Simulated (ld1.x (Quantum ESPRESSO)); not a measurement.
# Pseudopotential generation for Zn: TM, PBE

Aim: build the potential from the settings below, then test how well it stands in for the atom: other configurations, scattering, ghost states and the plane-wave cutoff that it needs.

Method: ld1.x (Quantum ESPRESSO) 7.5, PBE, scalar-relativistic.

## (1) The design

The settings as typed:

| Item | Value |
| --- | --- |
| element | zinc (Zn, Z = 30) |
| type | norm-conserving Troullier–Martins (Kleinman–Bylander form) |
| frozen core | [Ne] |
| valence charge | 20 |
| reference configuration | 3s2 3p6 3d10 4s2 4p0 |
| partial waves | 3s (bound): rc 0.65 bohr; 3p (bound): rc 1.00 bohr; 3d (bound): rc 0.90 bohr |
| occupied shells without a wave | 4s |
| local potential | the d channel |
| core correction | Bessel-smoothed model core, default radius (core density twice the valence density) |

The nodes and maxima of the atom's own shells, from an earlier all-electron run, set the scale for the radii.

All-electron outer shells of the reference configuration (PBE, scalar-relativistic, ld1.x):

```
shell  level (eV)  outermost node (bohr)  outermost maximum (bohr)
   2s    -1158.33                   0.07                      0.19
   2p    -1004.03                      –                      0.15
   3s     -129.23                   0.28                      0.59
   3p      -83.40                   0.25                      0.59
   3d      -10.14                      –                      0.57
   4s       -5.98                   0.85                      2.09
   4p       -1.12                   0.92                      3.08
```

## (2) The generation run

Contents of Zn.in:

```
 &input
   title='Zn', zed=30., rel=1, dft='PBE', iswitch=3,
   config='[Ar] 3d10 4s2 4p0',
   nld=3, rlderiv=1.10, eminld=-11.0, emaxld=5.0, deld=0.04
 /
 &inputp
   pseudotype=2, tm=.true., lloc=2,
   nlcc=.true., new_core_ps=.true.,
   file_pseudopw='Zn.UPF', file_wfcaegen='ae.wfc', file_wfcncgen='nc.wfc', file_beta='beta', file_chi='chi'
 /
3
3S  1  0   2.00   0.00  0.65  0.65  0.0
3P  2  1   6.00   0.00  1.00  1.00  0.0
3D  3  2  10.00   0.00  0.90  0.90  0.0
 &test
   configts(1)='3s2 3p6 3d10 4s2 4p0'
 /
```

Run with:

```console
$ ld1.x < Zn.in > Zn.out
```

What the program wrote to Zn.out (without the banner and most projector matrices):

```text
     Program LD1 v.7.5
     --------------------------- All-electron run ----------------------------

     Zn
     scalar relativistic calculation

     atomic number is 30.00
     dft =PBE   lsd =0 sic =0 latt =0  beta=0.20 tr2=1.0E-14
     Exchange-correlation= PBE
                           (   1   4   3   4   0   0   0)
     mesh =1201 r(mesh) =  99.36527 a.u. xmin = -7.00 dx = 0.01250
     1 Ry =  13.60569312 eV, c = 137.03599908

     n l     nl                  e(Ry)          e(Ha)          e(eV)
     1 0     1S 1( 2.00)      -700.1289      -350.0645     -9525.7391
     2 0     2S 1( 2.00)       -85.1358       -42.5679     -1158.3320
     2 1     2P 1( 6.00)       -73.7947       -36.8974     -1004.0284
     3 0     3S 1( 2.00)        -9.4984        -4.7492      -129.2320
     3 1     3P 1( 6.00)        -6.1299        -3.0650       -83.4022
     3 2     3D 1(10.00)        -0.7453        -0.3726       -10.1401
     4 0     4S 1( 2.00)        -0.4394        -0.2197        -5.9784
     4 1     4P 1( 0.00)        -0.0820        -0.0410        -1.1157

     final scf error:  2.0E-15 reached in  27 iterations

     Etot =   -3592.040867 Ry,   -1796.020433 Ha,  -48872.205716 eV

     Ekin =    3649.231452 Ry,    1824.615726 Ha,   49650.323265 eV
     Encl =   -8655.752198 Ry,   -4327.876099 Ha, -117767.508157 eV
     Eh   =    1557.506062 Ry,     778.753031 Ha,   21190.949512 eV
     Exc  =    -143.026182 Ry,     -71.513091 Ha,   -1945.970336 eV

     normalization and overlap integrals

     s(1S/1S) =  1.000000  <r> =   0.0503  <r2> =    0.0034  r(max) =   0.0329
     s(2S/2S) =  1.000000  <r> =   0.2262  <r2> =    0.0604  r(max) =   0.1894
     s(2P/2P) =  1.000000  <r> =   0.1983  <r2> =    0.0482  r(max) =   0.1513
     s(3S/3S) =  1.000000  <r> =   0.6810  <r2> =    0.5360  r(max) =   0.5908
     s(3P/3P) =  1.000000  <r> =   0.7133  <r2> =    0.6015  r(max) =   0.5908
     s(3D/3D) =  1.000000  <r> =   0.9115  <r2> =    1.1324  r(max) =   0.5691
     s(4S/4S) =  1.000000  <r> =   2.6547  <r2> =    8.2934  r(max) =   2.0882
     s(4P/4P) =  1.000000  <r> =   4.3426  <r2> =   23.2889  r(max) =   3.0765

     ------------------------ End of All-electron run ------------------------

     --------------------- Generating NC pseudopotential ---------------------

      Generating local pot.: lloc=2, matching radius rcloc =   0.9000

      Computing core charge for nlcc:

       r > 0.31 : true rho core
      Core charge pseudized with two Bessel functions
      Integrated core pseudo-charge :   9.67

      Wfc   3S  rcut= 0.653  Using Troullier-Martins method

      Wfc   3P  rcut= 0.999  Using Troullier-Martins method

     ------------------- End of pseudopotential generation -------------------

     [... the all-electron block is printed once more ...]


     Computing logarithmic derivative in   1.09699
     Computing logarithmic derivative in   1.09699
     Computing the partial wave expansion
     R is outside the sphere for l=    0 j= 0.00
     R is outside the sphere for l=    1 j= 0.00
       no projector for channel:   2

     ---------------------- Testing the pseudopotential ----------------------

     Zn
     scalar relativistic calculation

     atomic number is 30.00   valence charge is 20.00
     dft =PBE   lsd =0 sic =0 latt =0  beta=0.20 tr2=1.0E-14
     mesh =1201 r(mesh) =  99.36527 xmin = -7.00 dx = 0.01250

     n l     nl             e AE (Ry)        e PS (Ry)    De AE-PS (Ry)
     1 0     3S   1( 2.00)       -9.49837       -9.49882        0.00045
     2 1     3P   1( 6.00)       -6.12995       -6.12999        0.00004
     3 2     3D   1(10.00)       -0.74529       -0.74529        0.00000
     2 0     4S   1( 2.00)       -0.43941       -0.44784        0.00843  !
     3 1     4P   1( 0.00)       -0.08200       -0.08137       -0.00063

     eps = 5.5E-15  iter = 18

     Etot =   -3592.040867 Ry,   -1796.020433 Ha,  -48872.205716 eV
     Etotps =  -502.501970 Ry,    -251.250985 Ha,   -6836.887593 eV

     Ekin =     276.872025 Ry,     138.436012 Ha,    3767.035804 eV
     Encl =   -1149.696415 Ry,    -574.848207 Ha,  -15642.416607 eV
     Ehrt =     400.603980 Ry,     200.301990 Ha,    5450.494809 eV
     Ecxc =     -94.860278 Ry,     -47.430139 Ha,   -1290.639835 eV
     (Ecc =     -49.352351 Ry,     -24.676176 Ha,    -671.472945 eV)
     Epseu=      64.578719 Ry,      32.289360 Ha,     878.638235 eV

     ---------------------- End of pseudopotential test ----------------------
```

Wall time 2.7 s (1 thread of Neoverse-V1, shared host). This counts the later configuration tests of the new file too.

All-electron and pseudo partial waves u(r) = r·R(r), from the program's wave files:

```tsv
r (bohr)	3d AE	3d PS	3s AE	3s PS
0.050	0.0238	0.0053	0.2128	0.0686
0.100	0.1224	0.0401	-0.4488	0.1431
0.150	0.2749	0.1247	-0.7229	0.2296
0.200	0.4450	0.2634	-0.5864	0.3348
0.250	0.6064	0.4429	-0.2264	0.4641
0.300	0.7447	0.6369	0.1973	0.6200
0.350	0.8547	0.8158	0.5890	0.7974
0.400	0.9360	0.9560	0.9041	0.9813
0.450	0.9908	1.0465	1.1299	1.1476
0.500	1.0225	1.0891	1.2710	1.2718
0.550	1.0353	1.0942	1.3404	1.3397
0.600	1.0331	1.0753	1.3532	1.3532
0.650	1.0196	1.0442	1.3243	1.3243
0.700	0.9978	1.0090	1.2664	1.2664
0.750	0.9700	0.9737	1.1900	1.1900
0.800	0.9383	0.9390	1.1027	1.1027
0.850	0.9041	0.9042	1.0108	1.0108
0.900	0.8685	0.8685	0.9183	0.9183
0.950	0.8324	0.8324	0.8282	0.8282
1.000	0.7963	0.7963	0.7425	0.7425
1.050	0.7606	0.7606	0.6623	0.6623
1.100	0.7258	0.7258	0.5884	0.5884
1.150	0.6920	0.6920	0.5207	0.5207
1.200	0.6593	0.6593	0.4595	0.4595
1.250	0.6279	0.6279	0.4043	0.4043
1.300	0.5978	0.5978	0.3549	0.3549
```

## (3) Testing the new file in other configurations

Contents of Zn.test.in:

```
 &input
   title='Zn', zed=30., rel=1, dft='PBE', iswitch=2,
   config='[Ar] 3d10 4s2 4p0'
 /
 &test
   file_pseudo='Zn.UPF', nconf=8,
   configts(1)='3s2 3p6 3d10 4s2 4p0',
   configts(2)='3s2 3p6 3d10 4s1 4p0',
   configts(3)='3s2 3p6 3d10 4s0 4p0',
   configts(4)='3s2 3p6 3d9 4s0 4p0',
   configts(5)='3s2 3p6 3d10 4s1 4p1',
   configts(6)='3s2 3p6 3d8 4s0 4p0',
   configts(7)='3s1 3p6 3d10 4s2 4p0',
   configts(8)='3s2 3p5 3d10 4s2 4p0'
 /
```

Run with:

```console
$ ld1.x < Zn.test.in > Zn.test.out
```

Zn.test.out, the pseudopotential blocks:

```text
     ---------------------- Testing the pseudopotential ----------------------

     Zn
     scalar relativistic calculation

     atomic number is 30.00   valence charge is 20.00
     dft =PBE   lsd =0 sic =0 latt =0  beta=0.20 tr2=1.0E-14
     mesh =1201 r(mesh) =  99.36527 xmin = -7.00 dx = 0.01250

     n l     nl             e AE (Ry)        e PS (Ry)    De AE-PS (Ry)
     1 0     3S   1( 2.00)       -9.49837       -9.49882        0.00045
     2 1     3P   1( 6.00)       -6.12995       -6.12999        0.00004
     3 2     3D   1(10.00)       -0.74529       -0.74529        0.00000
     2 0     4S   1( 2.00)       -0.43941       -0.44784        0.00843  !
     3 1     4P   1( 0.00)       -0.08200       -0.08137       -0.00063

     eps = 5.4E-15  iter = 18

     Etot =   -3592.040867 Ry,   -1796.020433 Ha,  -48872.205716 eV
     Etotps =  -502.501970 Ry,    -251.250985 Ha,   -6836.887596 eV

     Ekin =     276.872025 Ry,     138.436012 Ha,    3767.035800 eV
     Encl =   -1149.696415 Ry,    -574.848207 Ha,  -15642.416606 eV
     Ehrt =     400.603980 Ry,     200.301990 Ha,    5450.494811 eV
     Ecxc =     -94.860278 Ry,     -47.430139 Ha,   -1290.639835 eV
     (Ecc =     -49.352351 Ry,     -24.676176 Ha,    -671.472945 eV)
     Epseu=      64.578719 Ry,      32.289360 Ha,     878.638234 eV

     ---------------------- End of pseudopotential test ----------------------

     ---------------------- Testing the pseudopotential ----------------------

     Zn
     [...]
     n l     nl             e AE (Ry)        e PS (Ry)    De AE-PS (Ry)
     1 0     3S   1( 2.00)      -10.20896      -10.22752        0.01857  !
     2 1     3P   1( 6.00)       -6.84159       -6.85949        0.01790  !
     3 2     3D   1(10.00)       -1.45234       -1.47057        0.01823  !
     2 0     4S   1( 1.00)       -1.02881       -1.06445        0.03565  !
     3 1     4P   1( 0.00)       -0.57164       -0.59572        0.02408  !

     eps = 3.3E-15  iter = 21

     Etot =   -3591.314101 Ry,   -1795.657050 Ha,  -48862.317563 eV
     Etotps =  -501.753700 Ry,    -250.876850 Ha,   -6826.706861 eV
     dEtot_ae =       0.726766 Ry
     dEtot_ps =       0.748270 Ry,   Delta E=      -0.021504 Ry

     [...]
     ---------------------- End of pseudopotential test ----------------------

     ---------------------- Testing the pseudopotential ----------------------

     Zn
     [...]
     n l     nl             e AE (Ry)        e PS (Ry)    De AE-PS (Ry)
     1 0     3S   1( 2.00)      -11.03312      -11.07029        0.03717  !
     2 1     3P   1( 6.00)       -7.66650       -7.70280        0.03630  !
     3 2     3D   1(10.00)       -2.26787       -2.30564        0.03777  !
     2 0     4S   1( 0.00)       -1.69262       -1.75994        0.06732  !
     3 1     4P   1( 0.00)       -1.15083       -1.21025        0.05942  !

     eps = 4.8E-15  iter = 20

     Etot =   -3589.958585 Ry,   -1794.979293 Ha,  -48843.874834 eV
     Etotps =  -500.346975 Ry,    -250.173488 Ha,   -6807.567403 eV
     dEtot_ae =       2.082281 Ry
     dEtot_ps =       2.154994 Ry,   Delta E=      -0.072713 Ry

     [...]
     ---------------------- End of pseudopotential test ----------------------

     ---------------------- Testing the pseudopotential ----------------------

     Zn
     [...]
     n l     nl             e AE (Ry)        e PS (Ry)    De AE-PS (Ry)
     1 0     3S   1( 2.00)      -12.57409      -12.61574        0.04165  !
     2 1     3P   1( 6.00)       -9.19206       -9.23351        0.04145  !
     3 2     3D   1( 9.00)       -3.72772       -3.76872        0.04100  !
     2 0     4S   1( 0.00)       -2.61361       -2.70210        0.08849  !
     3 1     4P   1( 0.00)       -1.95828       -2.02976        0.07148  !

     eps = 4.2E-15  iter = 24

     Etot =   -3586.979404 Ry,   -1793.489702 Ha,  -48803.341013 eV
     Etotps =  -497.327989 Ry,    -248.663995 Ha,   -6766.492003 eV
     dEtot_ae =       5.061462 Ry
     dEtot_ps =       5.173981 Ry,   Delta E=      -0.112518 Ry

     [...]
     ---------------------- End of pseudopotential test ----------------------

     ---------------------- Testing the pseudopotential ----------------------

     Zn
     [...]
     n l     nl             e AE (Ry)        e PS (Ry)    De AE-PS (Ry)
     1 0     3S   1( 2.00)       -9.66343       -9.66714        0.00371
     2 1     3P   1( 6.00)       -6.29548       -6.29869        0.00320
     3 2     3D   1(10.00)       -0.90727       -0.91054        0.00327
     2 0     4S   1( 1.00)       -0.54398       -0.55567        0.01169  !
     3 1     4P   1( 1.00)       -0.15440       -0.15122       -0.00318

     eps = 3.0E-15  iter = 21

     Etot =   -3591.667036 Ry,   -1795.833518 Ha,  -48867.119490 eV
     Etotps =  -502.115765 Ry,    -251.057883 Ha,   -6831.633011 eV
     dEtot_ae =       0.373831 Ry
     dEtot_ps =       0.386205 Ry,   Delta E=      -0.012374 Ry

     [...]
     ---------------------- End of pseudopotential test ----------------------

     ---------------------- Testing the pseudopotential ----------------------

     Zn
     [...]
     n l     nl             e AE (Ry)        e PS (Ry)    De AE-PS (Ry)
     1 0     3S   1( 2.00)      -14.31628      -14.36257        0.04629  !
     2 1     3P   1( 6.00)      -10.91508      -10.96226        0.04719  !
     3 2     3D   1( 8.00)       -5.39104       -5.43348        0.04243  !
     2 0     4S   1( 0.00)       -3.64200       -3.75875        0.11675  !
     3 1     4P   1( 0.00)       -2.88474       -2.96372        0.07899  !

     eps = 9.7E-15  iter = 18

     Etot =   -3582.436132 Ry,   -1791.218066 Ha,  -48741.526649 eV
     Etotps =  -492.742398 Ry,    -246.371199 Ha,   -6704.101860 eV
     dEtot_ae =       9.604734 Ry
     dEtot_ps =       9.759572 Ry,   Delta E=      -0.154837 Ry

     [...]
     ---------------------- End of pseudopotential test ----------------------

     ---------------------- Testing the pseudopotential ----------------------

     Zn
     [...]
     n l     nl             e AE (Ry)        e PS (Ry)    De AE-PS (Ry)
     1 0     3S   1( 1.00)      -10.84800      -10.84799       -0.00001
     2 1     3P   1( 6.00)       -7.46566       -7.46376       -0.00189
     3 2     3D   1(10.00)       -2.00586       -2.00878        0.00292
     2 0     4S   1( 2.00)       -1.17466       -1.19963        0.02497  !
     3 1     4P   1( 0.00)       -0.66209       -0.67106        0.00896  !

     eps = 6.8E-15  iter = 25

     Etot =   -3581.894532 Ry,   -1790.947266 Ha,  -48734.157799 eV
     Etotps =  -492.352280 Ry,    -246.176140 Ha,   -6698.794027 eV
     dEtot_ae =      10.146335 Ry
     dEtot_ps =      10.149690 Ry,   Delta E=      -0.003355 Ry

     [...]
     ---------------------- End of pseudopotential test ----------------------

     ---------------------- Testing the pseudopotential ----------------------

     Zn
     [...]
     n l     nl             e AE (Ry)        e PS (Ry)    De AE-PS (Ry)
     1 0     3S   1( 2.00)      -10.83255      -10.83110       -0.00145
     2 1     3P   1( 5.00)       -7.45107       -7.44765       -0.00341
     3 2     3D   1(10.00)       -1.99155       -1.99498        0.00343
     2 0     4S   1( 2.00)       -1.17481       -1.19958        0.02477  !
     3 1     4P   1( 0.00)       -0.66241       -0.67122        0.00881  !

     eps = 3.6E-15  iter = 23

     Etot =   -3585.276624 Ry,   -1792.638312 Ha,  -48780.173503 eV
     Etotps =  -495.736119 Ry,    -247.868060 Ha,   -6744.833507 eV
     dEtot_ae =       6.764243 Ry
     dEtot_ps =       6.765851 Ry,   Delta E=      -0.001608 Ry

     [...]
     ---------------------- End of pseudopotential test ----------------------
```

The tests as a table, with energies relative to 3s2 3p6 3d10 4s2 4p0. The frozen-core shift comes from a second all-electron run, not shown, with the core orbitals held at their reference shape; it is that run's ΔE less the relaxed one.

```csv
valence configuration,charge,ΔE all-electron (eV),error AE − PS (meV),frozen-core shift (meV)
3s2 3p6 3d10 4s1 4p0,+1,9.888,-293,+1.3
3s2 3p6 3d10 4s0 4p0,+2,28.331,-989,+3.5
3s2 3p6 3d9 4s0 4p0,+3,68.865,-1531,-0.1
3s2 3p6 3d10 4s1 4p1,0,5.086,-168,+0.8
3s2 3p6 3d8 4s0 4p0,+4,130.679,-2107,-4.6
3s1 3p6 3d10 4s2 4p0,+1,138.048,-46,+24
3s2 3p5 3d10 4s2 4p0,+1,92.032,-22,+27
```

## (4) Does it scatter like the atom?

Taken from the files of the generation run. The phase is arctan(r·u′/u) with u = r·R, unwrapped, with energies in Ry. A pole is an energy at which the radial function vanishes at the test radius. The pseudo phase is shifted by a multiple of π to meet the all-electron one at the reference energy. Levels narrower than the energy grid can be missing from the poles. The last column is the largest difference on the grid between −1 and +1 Ry.

| channel | radius (bohr) | reference (Ry) | poles AE | poles PS | window around the reference with phases within 0.05 rad (Ry) | largest difference near zero (rad) |
| --- | --- | --- | --- | --- | --- | --- |
| s | 1.10 | -9.50 | -7.22 | -7.22 | below 2.8 | 0.017 |
| p | 1.10 | -6.13 | -3.53 | -3.52 | the whole range | 0.003 |
| d | 1.10 | -0.75 | 2.16 | 2.23 | the whole range | 0.003 |

Phases (rad) along the scan:

```tsv
E (Ry)	s AE	s PS	p AE	p PS
-11.00	-0.002	-0.002	1.116	1.117
-10.52	-0.541	-0.541	1.076	1.077
-10.04	-0.944	-0.945	1.024	1.025
-9.56	-1.184	-1.185	0.952	0.954
-9.08	-1.329	-1.329	0.851	0.853
-8.60	-1.423	-1.423	0.696	0.698
-8.12	-1.489	-1.489	0.448	0.450
-7.64	-1.538	-1.538	0.057	0.059
-7.16	-1.575	-1.575	-0.431	-0.430
-6.68	-1.606	-1.606	-0.840	-0.840
-6.20	-1.632	-1.632	-1.103	-1.103
-5.72	-1.654	-1.654	-1.268	-1.268
-5.24	-1.673	-1.673	-1.376	-1.375
-4.76	-1.691	-1.691	-1.451	-1.451
-4.28	-1.707	-1.708	-1.507	-1.506
-3.80	-1.722	-1.723	-1.550	-1.550
-3.32	-1.736	-1.738	-1.585	-1.585
-2.84	-1.750	-1.752	-1.615	-1.613
-2.36	-1.763	-1.766	-1.640	-1.638
-1.88	-1.776	-1.780	-1.662	-1.660
-1.40	-1.790	-1.795	-1.682	-1.680
-0.92	-1.803	-1.810	-1.700	-1.698
-0.44	-1.817	-1.825	-1.717	-1.715
0.04	-1.831	-1.842	-1.733	-1.731
0.52	-1.846	-1.859	-1.749	-1.747
1.00	-1.862	-1.879	-1.765	-1.762
1.48	-1.878	-1.901	-1.780	-1.777
1.96	-1.896	-1.926	-1.796	-1.792
2.44	-1.915	-1.955	-1.811	-1.808
2.92	-1.936	-1.991	-1.828	-1.824
3.40	-1.959	-2.035	-1.845	-1.841
3.88	-1.984	-2.093	-1.863	-1.858
4.36	-2.011	-2.174	-1.882	-1.877
4.84	-2.043	-2.299	-1.903	-1.897
```

## (5) Plane-wave convergence, by spherical Bessel functions

A separate test, outside the generator: the pseudo-atom's Hamiltonian at the reference potential is diagonalised in spherical Bessel functions j_l(qr) that vanish at 20 bohr, with q² up to the cutoff.

All-electron valence levels (Ry): 3s -9.4984, 4s -0.4394, 3p -6.1300, 4p -0.0820, 3d -0.7453. The lowest levels of each channel (Ry) by cutoff; the last column sums, over occupied levels, occupation times the distance from the level at 400 Ry. A positive value at high cutoff is not a bound level.

```tsv
cutoff (Ry)	s #1	s #2	p #1	p #2	d #1	f #1	Σ f·Δε (mRy)
8	-7.1885	-0.2717	-1.2691	0.0050	0.0655	0.1145	42240.3
15	-8.5216	-0.3769	-2.7781	-0.0197	0.0654	0.1145	30308.7
25	-8.8296	-0.4237	-4.3068	-0.0444	0.0653	0.1145	20425.2
40	-8.8810	-0.4273	-5.4938	-0.0667	0.0650	0.1145	13191.1
55	-9.0512	-0.4312	-5.9560	-0.0767	0.0647	0.1145	10066.2
90	-9.3658	-0.4388	-6.1254	-0.0811	0.0495	0.1145	8253.0
120	-9.4520	-0.4394	-6.1293	-0.0813	-0.2757	0.1145	4804.3
180	-9.4665	-0.4422	-6.1297	-0.0813	-0.6877	0.1145	647.3
260	-9.4893	-0.4469	-6.1299	-0.0814	-0.7444	0.1145	24.4
300	-9.4956	-0.4475	-6.1299	-0.0814	-0.7449	0.1145	5.1
400	-9.4974	-0.4476	-6.1299	-0.0814	-0.7451	0.1145	0.0
```

The sum stays within 10 mRy from 300 Ry and within 1 mRy only somewhere over 300 Ry. The sum leaves out empty levels, which can need more. Ghost test: no level below the all-electron spectrum of its channel (s, p, d, f tested).

## (6) Outcome

| quantity | value |
| --- | --- |
| cutoffs for 10 and 1 mRy, occupied levels | 300 Ry and over 300 Ry |
| bound ghosts | none found |
| largest miss of a reference level | 115 meV (4s) |
| largest test error (AE − PS) | -2107 meV, for 3s2 3p6 3d8 4s0 4p0 |
| largest phase difference near zero energy, channels read | 0.017 rad |

Already in the reference configuration the 4s level is off by 115 meV; it has no partial wave or projector of its own. By total energies transferability is poor: the largest error is 2107 meV on 130.7 eV, for 3s2 3p6 3d8 4s0 4p0. That test lies far up in energy; among those under 40 eV, nearer to bonding, the largest error is 989 meV. Freezing the core alone would shift it much less, so the error comes from the pseudisation. The potential is very hard: the looser tolerance needs 300 Ry. The tighter tolerance needs over 300 Ry, and converged work needs a cutoff nearer that. The slowest occupied level is 3s: taken alone it needs over 300 Ry to come within 1 mRy, against 260 Ry for 4s. The Bessel-basis test finds no level below the valence levels. Near zero energy the phases of the channels with partial waves agree within 0.017 rad. These are tests on the free atom; a crystal test is still owed.
